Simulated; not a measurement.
# GdO (Pm-3m): notebook

One crystal, GdO, is run at these levels: r2SCAN+U; tasks: projected density of states.

Everything below comes from runs of the program. Logs are shortened: lines on timing, memory, paths and dates and some standing lists are left out, and cuts for length are marked.

## 1. The crystal as given

Symmetry: Pm-3m, No. 221, cubic system. Conventional cell: a = 2.802 Å, b = 2.802 Å, c = 2.802 Å, α = 90.00°, β = 90.00°, γ = 90.00°. Gd (site symmetry m-3m) has 8 O at 2.43 Å as nearest neighbours. Around O (site symmetry m-3m) lie 8 Gd at 2.43 Å.

The cell comes from a database or a generator and needn't be the stable form of this composition.

## 2. Projected density of states, r2SCAN+U, collinear spin, ferromagnetic start

input.yaml reads:

```yaml
crystal:
  lattice:
    - [2.80181376, 0.0, 0.0]
    - [0.0, 2.80181376, 0.0]
    - [0.0, 0.0, 2.80181376]
  atoms:
    - { symbol: Gd, position: [0.0, 0.0, 0.0], spin: 7.0 }
    - { symbol: O, position: [0.5, 0.5, 0.5] }
hamiltonian:
  xc: r2scan
  pseudopotentials: { kind: paw }
  hubbard: { sites: [{ species: Gd, l: f, u_eff: 5.0 }] }
magnetization:
  spin_polarized: true
kpoints:
  mp_grid: { grid: [9, 9, 9] }
scf:
  occupations: { method: fermi_dirac, width: 0.05 }
  n_extra_bands: 6
output:
  forces: true
  stress: true
  eigenvalues: true
  dos: { projected: true, de: 0.05, nscf_kmesh: { grid: [14, 14, 14] } }
  write_density: true
  write_potential: true
  elf: true
  volumetric_format: npy
```

Potentials or basis: built-in PAW.

Launch:

```bash
> dft run input.yaml --threads 2 --pin off --max-ram 5632MiB --backend cpu --events-out ev --progress --plain --runs-dir out
```

Log:

```text
Warning: the band count 18 (scf.n_extra_bands) hosts the net moment |M| = 7.0000 μB (N_el = 24) but caps the reachable moment at 2·n_bands − N_el = 12.0000 μB, below the 20 bands that the automatic rule leaves for it — a moment growing past the seed, or the majority channel's smearing tail, pins there with fewer empty majority states than that count leaves; raise or omit scf.n_extra_bands unless the cap is intended
Warning: RAYON_NUM_THREADS=2 ignored (pool sized by the plan → 2); use --threads N
Gd: projections on atomic orbitals take those of the free atom [Kr 4d10] 4f7 5s2 5p6 5d1 6s2, of charge +0.00 (hamiltonian.pseudopotentials.projection_atoms); the dataset's partial waves leave at most 2.5e-4 of an orbital's norm unspanned inside its sphere
O: projections on atomic orbitals take those of the free atom [He] 2s2 2p4, of charge +0.00 (hamiltonian.pseudopotentials.projection_atoms); the dataset's partial waves leave at most 1.9e-8 of an orbital's norm unspanned inside its sphere
scf.n_extra_bands = 6 over 12 filled bands (N_el = 24.0): the run solves 18 bands
Engine: dft, aarch64-unknown-linux-gnu
Pseudopotentials: kind: paw
Pseudopotential: Gd, paw, valence charge 18, recommended cutoff 500 eV (meta_gga), Gd.paw
Pseudopotential: O, paw, valence charge 6, recommended cutoff 500 eV (meta_gga), O.paw
Functional definition: r2SCAN
  parameter k0 = 0.174
  parameter k1 = 0.065
  parameter a1 = 4.9479
  exchange = r2scan_x(k0 = k0, k1 = k1, a1 = a1)
  correlation = r2scan_c
Crystal: 2 atoms, lattice volume = 21.995 Å³
Basis set: ecut = 500 eV, 587 PW (Γ), exchange–correlation on 96×96×96 points (64 copies of the dense FFT grid, shifted against one another)
Bands: 18, of which v1, the nominal top of the filled ones, is band 12 counted from 1 (11 counted from 0)
Symmetry: 48 space group operations
Space group: Pm-3m (ITA 221), of the structure as read, at distance tolerance 2.8e-5 Å
Magnetic group: BNS 221.92 (UNI 1594), of the structure as read, at distance tolerance 2.8e-5 Å
k-points: 35 of 729
Non-local potential: Gd, projectors of the file, l = 0: 3, l = 1: 2, l = 2: 2, l = 3: 3
Non-local potential: O, projectors of the file, l = 0: 2, l = 1: 2, l = 2: 1
PAW form: soft (Blöchl's): semilocal exchange-correlation on the pseudo side does not see the compensation charge
PAW frozen core: Gd, regenerated for the run's functional (the file was generated under x = pbe(κ = 0.804, μ = 0.2195149727645171), c = pbe(β = 0.06672455060314922))
PAW frozen core: O, regenerated for the run's functional (the file was generated under x = pbe(κ = 0.804, μ = 0.2195149727645171), c = pbe(β = 0.06672455060314922))
PAW one-centre angular grid: Gd, 2702 points (default); XC on 224 Gauss nodes
PAW one-centre angular grid: O, 302 points (default); XC on 160 Gauss nodes
Initial density: superposition of atomic densities (chi_scale 0.1, normalization cell, long waves kept (reshape's long-wave potential 0.00 eV rms))
Starting moments: Σ|m| = 7 μB on 1 of 2 sites
Initial wavefunctions: pseudopotential atomic-orbital guess
Functional: x = r2scan, c = r2scan; τ floored in thin density (d = 2e-4 eV/Å³)
[... 11 lines left out ...]
SCF iter  10: F=—  HF=-9916.236069 eV  |F-HF|=—  |Δ(HF+E_count)|=   1.43e-6  Δρ=2.51e-5 (↑2.28e-5 ↓2.51e-5)  dr2=8.48e-8  dr2_τ=6.57e-9  dr2_m=5.60e-9  M=7.598 μB ∫|m|=7.663 μB  β_m=1.00  ethr=1.76e-9  ⟨swp⟩=2.0  Hψ=2099  notcnv=0  defer=40  κ⁻¹=1.4e-7(r=8)
SCF iter  11: F=—  HF=-9916.236070 eV  |F-HF|=—  |Δ(HF+E_count)|=   9.16e-7  Δρ=3.29e-6 (↑2.78e-6 ↓3.29e-6)  dr2=2.74e-9  dr2_τ=1.24e-10  dr2_m=5.50e-10  M=7.598 μB ∫|m|=7.663 μB  β_m=1.00  ethr=3.53e-10  ⟨swp⟩=2.1  Hψ=2090  notcnv=0  defer=40  κ⁻¹=1.2e-7(r=8)
SCF iter  12: F=-9916.236070 eV  HF=-9916.236070 eV  |F-HF|=2.52e-9  |Δ(HF+E_count)|=   2.53e-8  Δρ=1.70e-6 (↑1.35e-6 ↓1.70e-6)  dr2=8.47e-10  dr2_τ=2.42e-11  dr2_m=9.36e-11  M=7.598 μB ∫|m|=7.663 μB  ethr=1.14e-11  ⟨swp⟩=8.1  Hψ=7403  notcnv=0
SCF 1 converged in 12 iterations: F = -9916.236070 eV  dr2 = 8.47e-10
this state was not tested for a lower state beside it, because the mixer in use, unlike msr1, does not test its closes by its own steps (another_mixer; see scf.mixing.algorithm and scf.lower_state_search)
NSCF: frozen V_eff on 120 k-points
SCF converged after 12 iterations
Magnetization: 7.5979 μB (15.7990 up, 8.2010 down)
Absolute magnetization: 7.6632 μB (∫|ρ↑−ρ↓|, with the PAW one-centre terms)
Spin contamination: 0.0116 ħ² per cell (⟨S²⟩ above its minimum at these occupations)
Per-site moments (μB) at R_I (Å): [(7.1814705475754, 1.0009072807935284), (-0.014640515832531033, 1.0009072807935284)]
Free energy (F): -9916.236070 eV
Harris-Foulkes:  -9916.236070 eV  (|F-HF|=2.52e-9)
Internal energy: -9916.233483 eV  (E = F + TS)
E sigma→0 (E₀):  -9916.234777 eV
Entropy (-TS):   -0.002587 eV (-1.294 meV/atom)
Fermi energy:    23.811660 eV
--- Per-component energies (eV) ---
  E_band       = 196.888456
  E_kinetic    = 601.185598
  E_local      = -1477.359629  (includes V_loc(G=0)·N_el)
  E_nonlocal   = 328.853690
  E_hartree    = 634.955900
  E_xc         = -307.798596
  E_vxc        = -400.625109  (∫ρ·V_xc dr)
  E_hubbard    = 0.139318  (on-site DFT+U / exact-exchange correction)
  E_vhub       = -17.299570  (the Hubbard potential's part of the band-sum identity)
  E_paw        = -6626.637457  (= ΣΔE_a)
  E_vpaw       = -129.897842  (= ΣTr[D̂ρ^β])
  E_aug_tail   = 0.001057  (compensation charges beyond the density's cutoff)
  E_vtau       = 22.117487  (kinetic-family band-sum trace: ∫τ·v_τ [+ j·A + Jᵃ·Aᵃ] dr)
  E_ewald      = -3069.880749
  E_core_change = 0.307384  (= ΣΔE_core)
  E_smearing   = -0.002587  (= −TS)
  E_closure    = 0.000000  (closes the sum)
  Σ components = -9916.236070   (vs F -9916.236070, Δ=0.00e0)
--- Forces (eV/Å), atoms counted from 1 ---
  atom   1  Gd     0.00000000    -0.00000000    -0.00000000
  atom   2  O      0.00000000     0.00000000    -0.00000000
  max |Σ_I F_I| component: 2.76e-30 eV/Å
--- Stress (GPa, compression-positive) ---
       53.199409       0.000000       0.000000
        0.000000      53.199409       0.000000
        0.000000      -0.000000      53.199409
  P = ⅓ Tr σ = 53.1994 GPa (531.994 kbar)
--- Band table (eV; the first three rows and the last of 70) ---
  k-point 0 ↑: bands = ["-24.3773", "0.2794", "0.2794", "0.2794", "1.2754", "15.3376", "15.3376", "15.3376", "15.3465", "15.3465", "15.3465", "15.6157", "19.2419", "19.2419", "19.2419", "19.7619", "19.7619", "26.9313"]
  k-point 1 ↑: bands = ["-24.3299", "-0.6673", "0.3260", "0.3260", "1.9772", "15.2398", "15.3171", "15.3534", "15.3534", "15.3710", "15.3710", "15.6062", "18.3036", "19.0657", "19.0657", "19.9026", "21.0283", "27.6131"]
  k-point 2 ↑: bands = ["-24.2074", "-2.0165", "0.4457", "0.4457", "2.7642", "15.0665", "15.2467", "15.3831", "15.3831", "15.4571", "15.4571", "15.5823", "16.9840", "18.5991", "18.5991", "20.2731", "23.3823", "29.2625"]
  k-point 34 ↓: bands = ["-19.2881", "0.9868", "1.0550", "1.0550", "2.3699", "14.4694", "14.4694", "14.7818", "27.5221", "27.5221", "27.5401", "27.6511", "27.9093", "27.9093", "27.9122", "29.9966", "30.4093", "30.4093"]
Occupation matrices written to <dir>
```

rho_z.tsv:

```text
# z_ang	rho[e/angstrom^3]	rho_spin[e/angstrom^3]
# format = dft-planar-average/11
# lattice	2.801813760	0.000000000	0.000000000
# lattice	0.000000000	2.801813760	0.000000000
# lattice	0.000000000	0.000000000	2.801813760
# sites	2
# site	64	0.000000000	0.000000000	0.000000000
# site	8	1.400906880	1.400906880	1.400906880
0.000000	2.013458e0	1.231764e0
0.116742	1.940196e0	1.146882e0
0.233484	1.735179e0	9.237763e-1
0.350227	1.442641e0	6.405245e-1
0.466969	1.128671e0	3.815453e-1
0.583711	8.607865e-1	1.983809e-1
[... 16 lines left out ...]
2.568329	1.735179e0	9.237763e-1
2.685072	1.940196e0	1.146882e0
```

It took 8.1 s on 2 threads of Arm Neoverse V2, shared host; peak memory 0.42 GiB.

What came out:

```
Free energy                          : -9916.2361 eV
Pressure                             : 53.2 GPa
Band gap on the k mesh               : none (metal or under the smearing width)
Net moment                           : 7.60 μB per cell
Absolute moment                      : 7.66 μB per cell
Site moments                         : Gd +7.18; O -0.01 μB
Density of states at the Fermi level : 0.39 states/eV per cell
```

States per cell in windows of 1 eV (zero at the Fermi level; states under -8 eV left out):
```csv
from (eV),up,down,Gd 4f down,Gd 5d down,Gd 5d up,O 2p down,O 2p up,Gd 4f up
-8.0,0.99,0.94,0.01,0.15,0.15,0.70,0.51,0.28
-7.0,0.89,0.96,0.02,0.09,0.11,0.80,0.64,0.09
-6.0,0.86,0.68,0.01,0.03,0.07,0.60,0.70,0.06
-5.0,0.01,0.00,0.00,0.00,0.00,0.00,0.01,0.00
-4.0,0.07,0.00,0.00,0.00,0.07,0.00,0.01,0.00
-3.0,0.18,0.00,0.00,0.00,0.16,0.00,0.01,0.00
-2.0,0.31,0.07,0.00,0.07,0.28,0.00,0.02,0.00
-1.0,0.21,0.17,0.01,0.16,0.18,0.00,0.01,0.00
0.0,0.19,0.29,0.02,0.25,0.16,0.01,0.01,0.00
1.0,0.33,0.37,0.06,0.27,0.25,0.01,0.02,0.00
2.0,0.46,1.13,0.70,0.31,0.34,0.03,0.04,0.00
3.0,0.75,5.51,5.12,0.24,0.60,0.07,0.07,0.00
4.0,0.42,1.14,0.72,0.33,0.27,0.04,0.06,0.00
5.0,0.08,0.88,0.13,0.59,0.05,0.09,0.02,0.00
6.0,0.00,0.41,0.03,0.26,0.00,0.06,0.00,0.00
7.0,0.00,0.02,0.00,0.01,0.00,0.00,0.00,0.00
```

Eigenvalues of the final occupation matrices:
| site | spin | trace | eigenvalues |
| --- | --- | --- | --- |
| site 1 | 1 | 6.99 | 1.00 1.00 1.00 1.00 1.00 1.00 1.00 |
| site 1 | 2 | 0.04 | 0.00 0.00 0.00 0.01 0.01 0.01 0.01 |

Caveat: the magnetic or orbital state may not be the lowest; the pressure on the cell as given is tens of GPa; spin-orbit coupling is left out, which moves the levels of the heavy elements; a cell with one magnetic atom can't hold antiferromagnetic order, which such compounds often take; the PAW data sets come from PBE, with cores solved anew for the run's functional, which leaves a small shift of forces and pressure.

## 3. Projected density of states, r2SCAN+U, collinear spin, ferromagnetic start

Changes to input.yaml since step 2:

```diff
@@ -11,3 +11,3 @@
   pseudopotentials: { kind: paw }
-  hubbard: { sites: [{ species: Gd, l: f, u_eff: 5.0 }] }
+  hubbard: { sites: [{ species: Gd, l: f, u_eff: 6.0 }] }
 magnetization:
@@ -24,5 +24 @@
   dos: { projected: true, de: 0.05, nscf_kmesh: { grid: [14, 14, 14] } }
-  write_density: true
-  write_potential: true
-  elf: true
-  volumetric_format: npy
```

Potentials or basis: built-in PAW.

Launch:

```bash
> dft run input.yaml --threads 2 --pin off --max-ram 5632MiB --backend cpu --events-out ev --progress --plain --runs-dir out
```

Wall time 7.9 s (2 threads of Arm Neoverse V2, shared host); peak memory 0.42 GiB.

It converged, with:

```
Free energy                          : -9916.2095 eV
Pressure                             : 53.6 GPa
Band gap on the k mesh               : none (metal or under the smearing width)
Net moment                           : 7.60 μB per cell
Absolute moment                      : 7.67 μB per cell
Site moments                         : Gd +7.19; O -0.02 μB
Density of states at the Fermi level : 0.38 states/eV per cell
```

Levels at points of the mesh, in eV from the Fermi level:
Spin up:
```csv
k point,band 12,band 13,band 14,band 15,band 16,band 17,band 18
"(0.00, 0.00, 0.00)",-8.70,-4.59,-4.59,-4.59,-4.05,-4.05,3.12
```
Spin down:
| k point | band 5 | band 6 | band 7 | band 8 | band 9 | band 10 | band 11 | band 12 |
| --- | --- | --- | --- | --- | --- | --- | --- | --- |
| (0.00, 0.00, 0.00) | -20.66 | -4.86 | -4.86 | -4.86 | -1.95 | -1.95 | 4.06 | 4.06 |

States per cell in windows of 1 eV (zero at the Fermi level; states under -8 eV left out):
```
from (eV)    up  down  Gd 4f down  Gd 5d down  Gd 5d up  O 2p down  O 2p up  Gd 4f up
     -8.0  0.91  0.91        0.01        0.15      0.16       0.68     0.54      0.15
     -7.0  0.85  0.90        0.01        0.09      0.11       0.74     0.63      0.06
     -6.0  0.92  0.83        0.02        0.05      0.08       0.73     0.76      0.05
     -5.0  0.02  0.00        0.00        0.00      0.00       0.00     0.02      0.00
     -4.0  0.06  0.00        0.00        0.00      0.06       0.00     0.00      0.00
     -3.0  0.17  0.00        0.00        0.00      0.16       0.00     0.01      0.00
     -2.0  0.30  0.06        0.00        0.06      0.27       0.00     0.02      0.00
     -1.0  0.22  0.16        0.01        0.15      0.20       0.00     0.01      0.00
      0.0  0.18  0.25        0.01        0.22      0.15       0.01     0.01      0.00
      1.0  0.30  0.36        0.04        0.29      0.23       0.01     0.02      0.00
      2.0  0.48  0.48        0.14        0.27      0.35       0.02     0.04      0.00
      3.0  0.70  2.99        2.49        0.34      0.56       0.05     0.07      0.00
      4.0  0.48  4.11        3.70        0.29      0.33       0.07     0.06      0.00
      5.0  0.10  0.91        0.29        0.48      0.07       0.07     0.03      0.00
      6.0  0.00  0.65        0.08        0.41      0.00       0.08     0.00      0.00
      7.0  0.00  0.02        0.00        0.02      0.00       0.00     0.00      0.00
```

Eigenvalues of the final occupation matrices:
```tsv
site	spin	trace	eigenvalues
site 1	1	6.99	1.00 1.00 1.00 1.00 1.00 1.00 1.00
site 1	2	0.04	0.00 0.00 0.00 0.01 0.01 0.01 0.01
```

Caveat: the magnetic or orbital state may not be the lowest; the pressure on the cell as given is tens of GPa; spin-orbit coupling is left out, which moves the levels of the heavy elements; a cell with one magnetic atom can't hold antiferromagnetic order, which such compounds often take; the PAW data sets come from PBE, with cores solved anew for the run's functional, which leaves a small shift of forces and pressure.

## 4. Projected density of states, r2SCAN+U, collinear spin, ferromagnetic start

Changes to input.yaml since step 3:

```diff
@@ -11,3 +11,3 @@
   pseudopotentials: { kind: paw }
-  hubbard: { sites: [{ species: Gd, l: f, u_eff: 6.0 }] }
+  hubbard: { sites: [{ species: Gd, l: f, u_eff: 8.0 }] }
 magnetization:
```

Launch:

```bash
> dft run input.yaml --threads 2 --pin off --max-ram 5632MiB --backend cpu --events-out ev --progress --plain --runs-dir out
```

Wall time 8.1 s (2 threads of Arm Neoverse V2, shared host); peak memory 0.42 GiB.

Results (log left out):

| Item | Value |
| --- | --- |
| Free energy | -9916.1630 eV |
| Pressure | 54.5 GPa |
| Band gap on the k mesh | none (metal or under the smearing width) |
| Net moment | 7.60 μB per cell |
| Absolute moment | 7.69 μB per cell |
| Site moments | Gd +7.19; O -0.02 μB |
| Density of states at the Fermi level | 0.38 states/eV per cell |

Levels at points of the mesh, in eV from the Fermi level:
Spin up:
```
           k point  band 14  band 15  band 16  band 17  band 18
(0.00, 0.00, 0.00)    -4.61    -4.61    -4.05    -4.05     3.13
```
Spin down:
| k point | band 4 | band 5 | band 6 | band 7 | band 8 | band 9 | band 10 | band 11 | band 12 | band 13 |
| --- | --- | --- | --- | --- | --- | --- | --- | --- | --- | --- |
| (0.00, 0.00, 0.00) | -20.66 | -20.66 | -4.83 | -4.83 | -4.83 | -1.95 | -1.95 | 4.99 | 5.05 | 5.05 |

States per cell in windows of 1 eV (zero at the Fermi level; states under -8 eV left out):
```csv
from (eV),up,down,Gd 4f down,Gd 5d down,Gd 5d up,O 2p down,O 2p up,O 2s up
-8.0,0.88,0.93,0.01,0.15,0.16,0.69,0.59,0.01
-7.0,0.84,0.93,0.01,0.09,0.11,0.77,0.65,0.01
-6.0,0.83,0.74,0.01,0.04,0.07,0.66,0.71,0.00
-5.0,0.01,0.00,0.00,0.00,0.00,0.00,0.00,0.00
-4.0,0.07,0.00,0.00,0.00,0.07,0.00,0.01,0.00
-3.0,0.18,0.00,0.00,0.00,0.16,0.00,0.01,0.00
-2.0,0.31,0.07,0.00,0.06,0.28,0.00,0.02,0.00
-1.0,0.21,0.16,0.00,0.15,0.18,0.00,0.01,0.00
0.0,0.19,0.27,0.01,0.24,0.16,0.01,0.01,0.01
1.0,0.33,0.33,0.02,0.27,0.25,0.01,0.02,0.03
2.0,0.46,0.37,0.05,0.25,0.34,0.02,0.04,0.05
3.0,0.75,0.70,0.24,0.35,0.60,0.03,0.07,0.03
4.0,0.42,3.47,2.79,0.51,0.28,0.08,0.06,0.03
5.0,0.09,3.72,3.21,0.35,0.06,0.09,0.02,0.00
6.0,0.00,0.89,0.27,0.45,0.00,0.09,0.00,0.00
7.0,0.00,0.02,0.00,0.02,0.00,0.00,0.00,0.00
```

Eigenvalues of the final occupation matrices:
```csv
site,spin,trace,eigenvalues
site 1,1,6.99,1.00 1.00 1.00 1.00 1.00 1.00 1.00
site 1,2,0.03,0.00 0.00 0.00 0.00 0.00 0.00 0.01
```

Caveat: the magnetic or orbital state may not be the lowest; the pressure on the cell as given is tens of GPa; spin-orbit coupling is left out, which moves the levels of the heavy elements; a cell with one magnetic atom can't hold antiferromagnetic order, which such compounds often take; the PAW data sets come from PBE, with cores solved anew for the run's functional, which leaves a small shift of forces and pressure. The state reached can hang on the start; a lower one may exist.

## 5. Overview

```tsv
U	gap on the mesh (eV)	pressure (GPa)	moment (μB)
Gd f U = 5 eV	none	53.2	7.60
Gd f U = 6 eV	none	53.6	7.60
Gd f U = 8 eV	none	54.5	7.60
```

Alike in all rows: task projected density of states; level r2SCAN+U; potentials or basis built-in PAW; spin collinear, ferromagnetic start; cell as given; k mesh 9 × 9 × 9; cutoff (eV) 500; smearing fermi-dirac 0.05 eV.

Every run on the cell as given and a fine mesh finds a metal.

Caveats: the magnetic or orbital state may not be the lowest; the pressure on the cell as given is tens of GPa; spin-orbit coupling is left out, which moves the levels of the heavy elements; a cell with one magnetic atom can't hold antiferromagnetic order, which such compounds often take; the PAW data sets come from PBE, with cores solved anew for the run's functional, which leaves a small shift of forces and pressure.

Total energies depend on the potentials used, so only differences within one code and one set of settings carry meaning.
